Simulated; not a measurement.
# PdPt3S8: the cost of one run

Method: DFT PBE, scalar-relativistic, plane waves, PAW, unless a step names another level.

1 further run of the same task is left out (set aside as unsound or not needed). Runs told in other sessions of the task aren't counted.

## (1) The structure to begin with

It takes space group P-3m1 (No. 164, trigonal). The conventional cell has a = 7.144 Å, b = 7.144 Å, c = 6.460 Å, α = 90.00°, β = 90.00°, γ = 120.00°. Pd (site symmetry -3m) is surrounded by 6 S at 2.41 Å. Pt (site symmetry 2/m) is surrounded by 6 S at 2.40 Å. S (site symmetry 3m) has 3 Pt at 2.40 Å in its first shell of neighbours. Around S (site symmetry m) lie 2 Pt at 2.40 Å and 1 Pd at 2.41 Å.

Structure file:

```cif
data_structure
_symmetry_space_group_name_H-M 'P-3m1'
_symmetry_Int_Tables_number 164
_cell_length_a 7.1444
_cell_length_b 7.1444
_cell_length_c 6.4599
_cell_angle_alpha 90.000
_cell_angle_beta 90.000
_cell_angle_gamma 120.000
_cell_volume 285.55
loop_
_atom_site_label
_atom_site_type_symbol
_atom_site_symmetry_multiplicity
_atom_site_Wyckoff_symbol
_atom_site_fract_x
_atom_site_fract_y
_atom_site_fract_z
_atom_site_occupancy
Pd1 Pd 1 a 0.00000 0.00000 0.00000 1
Pt1 Pt 3 e 0.00000 0.50000 0.00000 1
S1 S 2 d 0.33333 0.66667 0.80951 1
S2 S 6 i 0.33424 0.16712 0.80951 1
```

It is the end of an earlier relaxation with the same method, from a generated guess; it needn't be the stable form of this composition. At a tolerance of 0.02 Å it has space group P-3m1 (No. 164); it has 23.80 Å³/atom, an uncorrected energy of -0.33 eV/atom over the elements and, on its mesh, gap 1.09 eV.

## (2) Seeking the band edges over the whole zone

input.yaml

```yaml
crystal:
  lattice:
    - [7.1443838201, 0.0, 0.0]
    - [-3.57219191, 6.1872178826, 0.0]
    - [0.0, 0.0, 6.4599378]
  atoms:
    - { symbol: Pd, position: [0.0, 0.0, 0.0] }
    - { symbol: Pt, position: [0.0, 0.5, 0.0] }
    - { symbol: Pt, position: [0.5, 0.5, 0.0] }
    - { symbol: Pt, position: [0.5, 0.0, 0.0] }
    - { symbol: S, position: [0.3333333333, 0.6666666667, 0.80951] }
    - { symbol: S, position: [0.334244, 0.167122, 0.809515] }
    - { symbol: S, position: [0.832878, 0.665756, 0.809515] }
    - { symbol: S, position: [0.832878, 0.167122, 0.809515] }
    - { symbol: S, position: [0.167122, 0.832878, 0.190485] }
    - { symbol: S, position: [0.167122, 0.334244, 0.190485] }
    - { symbol: S, position: [0.665756, 0.832878, 0.190485] }
    - { symbol: S, position: [0.6666666667, 0.3333333333, 0.19049] }
basis:
  ecutwfc: 420
kpoints:
  mp_grid: { grid: [6, 6, 4] }
  band_path: { path: [VBM, CBM], npoints: 2 }
hamiltonian:
  xc: pbe
scf:
  occupations: { method: gaussian, width: 0.02 }
output:
  forces: false
  stress: false
  eigenvalues: true
checkpoint:
  read: start.run
  write: ck
  compress: false
  write_wavefunctions: false
  write_every: 100000
```

The run is started by

```bash
> dft run input.yaml --threads 4 --pin off --max-ram 8192MiB --backend cpu --events-out ev --progress --plain --runs-dir out
```

What time and memory should one allow on 4 threads of Intel Xeon Platinum 8259CL at 2.50GHz (Skylake/Cascade Lake), shared host?

About 33 s, with a peak of 1 GiB.
